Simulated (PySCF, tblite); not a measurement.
# C4H6B2FOS radical: geometry, infrared bands and EPR parameters

What infrared bands and EPR parameters should C4H6B2FOS radical (`BOB(F)[C@@H]1[CH]C=CS1`) show?

The runs use tblite 0.8.0 and PySCF 2.14.0, with density-fitted response routines of our own; the level of theory stands in each step. All values are computed, except where a source is named. Atoms are numbered from 0 throughout.

### Step 1. The starting structure

15 atoms, charge 0, multiplicity 2; geometry from: force field or distance geometry start.

Bonds of the start (Å): B0–O1 1.45, O1–B2 1.46, B2–F3 1.46, B2–C4 1.59, C4–C5 1.51, C5–C6 1.45, C6–C7 1.32, C7–S8 1.81, S8–C4 1.84, B0–H9 1.19, B0–H10 1.17, C4–H11 1.12, C5–H12 1.13, C6–H13 1.11, C7–H14 1.09.

### Step 2. Geometry optimisation with GFN2-xTB

What the job is given:

```
{"job": {"kind": "relax", "xc": "GFN2-xTB", "basis": "xTB"}, "charge": 0, "multiplicity": 2}
B      3.288400     0.263500     0.142800
O      2.226200    -0.582000    -0.368900
B      0.953300     0.124700    -0.507600
F      0.578300     0.406600    -1.890700
C     -0.102100    -0.143300     0.644800
C     -1.166400    -1.133800     0.241900
C     -2.287800    -0.514500    -0.429100
C     -2.476700     0.772300    -0.188200
S     -1.176300     1.316400     0.953100
H      3.167500     1.441200     0.009100
H      4.335400    -0.209200     0.349500
H      0.404100    -0.438300     1.600500
H     -1.513700    -1.627000     1.194700
H     -2.966700    -1.074200    -1.108000
H     -3.267900     1.405700    -0.594000
```

Started as:

```bash
$ OMP_NUM_THREADS=1 python probes_run.py task.json out
```

This one command runs all jobs of the session in turn.

Standard output:

```text
step      E/eV     max force
  0    -710.42714    4.197
  1    -711.21283    2.593
  2    -711.61566    3.260
  3    -711.82094    1.734
  4    -711.98840    1.024
  5    -712.10043    1.020
  6    -712.19923    1.237
  7    -712.35196    1.128
  8    -712.48160    0.940
  9    -712.62297    0.864
 10    -712.72496    0.866
 11    -712.83196    0.936
 12    -712.90990    0.682
 13    -712.96651    0.723
 14    -713.02006    0.865
 15    -713.04194    1.044
 16    -713.09222    0.410
 17    -713.11892    0.490
 18    -713.15883    0.653
 19    -713.18432    0.468
 20    -713.20265    0.259
 21    -713.21089    0.227
 22    -713.21595    0.210
 23    -713.22108    0.192
 24    -713.22591    0.161
 25    -713.23027    0.197
 26    -713.23473    0.190
 27    -713.24033    0.189
 28    -713.24679    0.218
 29    -713.25278    0.169
 30    -713.25747    0.186
 31    -713.26125    0.159
 32    -713.26502    0.156
 33    -713.26877    0.182
 34    -713.27163    0.165
 35    -713.27337    0.097
 36    -713.27455    0.085
 37    -713.27575    0.100
 38    -713.27726    0.116
 39    -713.27877    0.111
 40    -713.27984    0.073
 41    -713.28059    0.069
 42    -713.28139    0.077
 43    -713.28250    0.086
 44    -713.28387    0.097
 45    -713.28537    0.120
 46    -713.28705    0.125
 47    -713.28897    0.119
 48    -713.29104    0.114
 49    -713.29290    0.115
 50    -713.29431    0.096
 51    -713.29536    0.073
 52    -713.29628    0.091
 53    -713.29711    0.079
 54    -713.29771    0.054
 55    -713.29808    0.041
 56    -713.29836    0.037
 57    -713.29870    0.063
 58    -713.29913    0.080
 59    -713.29962    0.068
 60    -713.30002    0.044
 61    -713.30030    0.043
 62    -713.30057    0.046
 63    -713.30091    0.062
 64    -713.30136    0.064
 65    -713.30181    0.056
 66    -713.30214    0.037
 67    -713.30234    0.033
 68    -713.30250    0.033
 69    -713.30266    0.042
 70    -713.30285    0.031
 71    -713.30302    0.033
 72    -713.30315    0.026
 73    -713.30327    0.034
 74    -713.30339    0.033
 75    -713.30350    0.024
 76    -713.30358    0.025
 77    -713.30363    0.018
 78    -713.30368    0.021
 79    -713.30376    0.020
 80    -713.30387    0.025
 81    -713.30398    0.027
 82    -713.30406    0.025
 83    -713.30413    0.019
 84    -713.30421    0.024
 85    -713.30433    0.030
 86    -713.30444    0.029
 87    -713.30451    0.018
 88    -713.30454    0.010
```

Relaxation path: (not every step is listed)

```
step  energy from step 0 (eV)  largest force (eV/Å)
   0                   0.0000                4.1968
   1                  -0.7857                2.5935
   2                  -1.1885                3.2605
   3                  -1.3938                1.7339
   4                  -1.5613                1.0238
   5                  -1.6733                1.0196
   6                  -1.7721                1.2371
   7                  -1.9248                1.1277
   8                  -2.0545                0.9396
  15                  -2.6148                1.0442
  22                  -2.7888                0.2101
  29                  -2.8256                0.1690
  36                  -2.8474                0.0850
  43                  -2.8554                0.0864
  50                  -2.8672                0.0963
  57                  -2.8716                0.0630
  64                  -2.8742                0.0642
  71                  -2.8759                0.0330
  78                  -2.8765                0.0210
  83                  -2.8770                0.0189
  84                  -2.8771                0.0242
  85                  -2.8772                0.0296
  86                  -2.8773                0.0287
  87                  -2.8774                0.0179
  88                  -2.8774                0.0096
```

Distances of close pairs at the start and the end, largest changes first:

```
  bond  before (Å)  after (Å)  change (Å)
 O1–B2       1.463      1.298      -0.164
 B0–O1       1.451      1.307      -0.144
 B2–F3       1.460      1.341      -0.120
 C7–S8       1.814      1.729      -0.084
 C5–C6       1.446      1.366      -0.081
 C6–C7       1.323      1.383      +0.060
C5–H12       1.128      1.074      -0.054
C6–H13       1.111      1.077      -0.034
```

The next job starts from the end point, and lists it.

### Step 3. Vibrational analysis with GFN2-xTB

What the job is given:

```
{"job": {"kind": "ir", "xc": "GFN2-xTB", "basis": "xTB"}, "charge": 0, "multiplicity": 2}
B      3.448604     0.446027     0.165980
O      2.217506     0.171296    -0.176495
B      0.996246    -0.105709    -0.519610
F      0.745739    -0.368788    -1.810077
C     -0.242511    -0.115405     0.518490
C     -1.320890    -1.086760     0.186523
C     -2.510394    -0.521067    -0.173924
C     -2.541968     0.859945    -0.118074
S     -1.047900     1.544983     0.420011
H      3.809226     1.565639     0.156214
H      4.157949    -0.436592     0.487647
H      0.121884    -0.226078     1.545394
H     -1.107655    -2.138953     0.192421
H     -3.372095    -1.092218    -0.475490
H     -3.358156     1.511670    -0.349133
```

Standard output:

```text
mode    cm-1     km/mol
  1      18.4      0.44
  2      70.1      0.37
  3      91.3      0.58
  4     120.4      1.95
  5     159.7      0.52
  6     226.5      0.67
  7     316.5      0.57
  8     334.7      0.89
  9     422.4      2.42
 10     486.0     32.62
 11     524.1     39.86
 12     540.0      5.22
 13     585.0     20.89
 14     629.8     17.24
 15     662.9     18.98
 16     712.5      5.40
 17     785.8      8.18
 18     842.9      8.59
 19     862.9      6.30
 20     878.3    105.73
 21     947.7     44.99
 22    1019.1      5.71
 23    1062.5     11.92
 24    1067.3     36.39
 25    1077.5     76.34
 26    1106.5     34.92
 27    1148.5     85.07
 28    1175.9    156.28
 29    1219.8      1.75
 30    1253.2     23.83
 31    1381.8      7.60
 32    1459.1      9.46
 33    1580.3    468.94
 34    2565.3    159.51
 35    2588.2    131.14
 36    2896.5     20.15
 37    3111.8     22.99
 38    3143.5     18.45
 39    3180.8      4.55
```

The strongest bands and the atoms that carry them (share of the mass-weighted mode):

```
cm⁻¹  km/mol                                  atoms
 878   105.7             H10 37 %, H9 36 %, B0 26 %
 948    45.0             H9 37 %, H10 35 %, B0 20 %
1078    76.3  H11 28 %, B2 18 %, H12 14 %, H14 10 %
1148    85.1             H11 31 %, C4 26 %, B2 20 %
1176   156.3   B2 27 %, H11 26 %, H10 14 %, H9 14 %
1580   468.9              O1 57 %, B2 25 %, B0 17 %
2565   159.5                      H10 65 %, H9 32 %
2588   131.1             H9 61 %, H10 28 %, B0 11 %
```

### Step 4. EPR parameters: B3LYP/pcH-1

The job, as its differences from that of step 3:

```diff
@@ -1,2 +1,2 @@
-{"job": {"kind": "ir", "xc": "GFN2-xTB", "basis": "xTB"}, "charge": 0, "multiplicity": 2}
+{"job": {"kind": "epr", "basis": "pcH-1"}, "charge": 0, "multiplicity": 2}
 B      3.448604     0.446027     0.165980
```

Level: UKS B3LYP, pcH-1 on B C F H O S, non-relativistic, mean-field spin-orbit, GIAO.

Standard output:

```text
UKS, coarse grid
  cycle   1  E = -778.99299645  |g| = 6.07e-01
  cycle   2  E = -778.81054097  |g| = 9.47e-01
  cycle   3  E = -779.11754559  |g| = 7.55e-02
  cycle   4  E = -779.11925580  |g| = 5.31e-02
  cycle   5  E = -779.12027257  |g| = 1.20e-02
  cycle   6  E = -779.12035686  |g| = 5.45e-03
  cycle   7  E = -779.12038489  |g| = 2.24e-03
  cycle   8  E = -779.12039275  |g| = 1.67e-03
  cycle   9  E = -779.12039397  |g| = 5.55e-04
UKS, final grid
  cycle   1  E = -779.12032938  |g| = 1.02e-03
  cycle   2  E = -779.12032769  |g| = 2.02e-03
  cycle   3  E = -779.12032996  |g| = 9.80e-05
  cycle   4  E = -779.12032996  |g| = 2.88e-05
E = -779.12032996 Eh   <S^2> = 0.7699 (exact 0.7500)
g shifts (ppm)      1          2          3
  rmc          -167       -167       -167
  gc              2         36         28
  oz_so        -349       2888       4979
  total        -515       2757       4840
hyperfine (MHz)  atom isotope    a_iso     a_fc   dipolar eigenvalues
    0   11B       0.77       0.77     -0.50      0.04      0.46
    1   17O      -1.21      -1.21     -0.84      0.33      0.51
    2   11B      62.51      62.55     -3.27     -3.15      6.42
    3   19F      -2.93      -2.88     -1.97     -0.37      2.33
    4   13C     -22.29     -22.39     -1.87     -0.87      2.75
    5   13C      47.10      47.13    -43.94    -42.00     85.94
    6   13C     -40.75     -40.78    -24.70     10.65     14.05
    7   13C      53.55      53.30    -47.67    -46.14     93.81
    8   33S       5.24       5.62    -18.88    -14.80     33.69
    9    1H      -0.53      -0.53     -0.45     -0.38      0.83
   10    1H      -0.58      -0.58     -0.47     -0.35      0.82
   11    1H     103.23     103.21     -3.62     -1.42      5.04
   12    1H     -35.52     -35.53    -21.16     -0.44     21.60
   13    1H       9.36       9.36     -4.38     -0.70      5.08
   14    1H     -38.78     -38.86    -22.91     -0.61     23.52
```

Run time: 2.3 min. Hardware: 1 thread of Arm Neoverse V1, shared host; peak memory 1 GiB.

Principal g values 2.00180, 2.00508, 2.00716; g(iso) = 2.00468, against 2.00232 for a free electron.

Hyperfine couplings; where a row names several nuclei, a(iso) is their mean (it holds for fast rotation or exchange) and the dipolar term the largest among them:

```
 nuclei  isotope  a(iso) (MHz)  a(iso) (G, at g = 2.0023)  largest dipolar term (MHz)
    H11       1H         103.2                       36.8                         5.0
     B2      11B          62.5                       22.3                         6.4
     C7      13C          53.6                       19.1                        93.8
     C5      13C          47.1                       16.8                        85.9
     C6      13C         -40.7                      -14.5                       -24.7
    H14       1H         -38.8                      -13.8                        23.5
    H12       1H         -35.5                      -12.7                        21.6
     C4      13C         -22.3                       -8.0                         2.7
    H13       1H           9.4                        3.3                         5.1
     S8      33S           5.2                        1.9                        33.7
     F3      19F          -2.9                       -1.0                         2.3
     O1      17O          -1.2                       -0.4                        -0.8
     B0      11B           0.8                        0.3                        -0.5
H9, H10       1H          -0.6                       -0.2                         0.8
```

Mulliken spin populations:

B0 0.01; O1 0.00; B2 0.04; F3 0.00; C4 -0.05; C5 0.54; C6 -0.21; C7 0.54; S8 0.14; H9 0.00; H10 0.00; H11 0.04; H12 -0.02; H13 0.01; H14 -0.03

In first order the couplings over 0.8 MHz of 1H, 11B, 19F give 128 distinct lines over 134.7 G, if the averaged nuclei exchange fast.

Orbitals, density, ELF and potential are computed afterwards from the orbital file.

ELF in a plane through or near 8 of the atoms.

Ten even steps from '0' (0.00) to '9' (1.00):
```
0000000000000000000000000000
0000000000000000000000000000
0000000000000012100000000000
0000000000000456400000000000
0000256300002788710177100000
0003999900002897642799700000
0006999900001781175899710000
0004999813300363582187200000
0001797457722466353441000000
0000355587836864138941000000
0005995277826968572588510000
0029999457736868287399950000
0029999314423325256599950000
0005998100000018972058610000
0000574000000039993001000000
0000000000000039992000000000
0000000000000006840000000000
0000000000000000000000000000
0000000000000000000000000000
0000000000000000000000000000
```
The map spans 13.5 Å across and 9.3 Å up, centred on the molecule. Atoms in the plane (x, y in Å): B0 (-3.5, 0.2), O1 (-2.2, 0.0), C5 (1.4, -1.0), C6 (2.5, -0.3), C7 (2.5, 1.0), H9 (-3.9, 1.3), H12 (1.3, -2.0), H14 (3.2, 1.8).

On the surface of density 0.002 e/bohr³ the electrostatic potential runs from -1.01 V near F3 to 1.56 V near B2.

The spin density lies nearest to C5, C7 about 30 % each; S8 13 %; C6 8 % (beta excess).

### Step 5. Outcome

| quantity | value |
| --- | --- |
| strongest single infrared mode (GFN2-xTB) | 1580 cm⁻¹, 469 km/mol |
| zero-point energy (GFN2-xTB) | 60.4 kcal/mol |
| g(iso) (B3LYP) | 2.00468 |
| ⟨S²⟩ | 0.770 (exact 0.75) |
| largest a(iso) (averaged by class) | 1H on H11, 103.2 MHz |
| surface potential, least and greatest | -1.01 V and 1.56 V |

**Reading.** The optimisation took 88 steps and gained 2.877 eV; among the close pairs (by a distance rule), O1–B2 changed most, from 1.463 to 1.298 Å. All 39 modes are real, so the xTB geometry is a minimum. The strongest single mode, at 1580 cm⁻¹, moves mainly O1. GFN2-xTB is a fitted tight-binding method: band positions and strengths are rough. Its intensities can rank the bands wrongly. The largest spin populations lie on C7 (0.54 e), C5 (0.54 e). The isotropic g lies 2.4 ppt above the free-electron value.
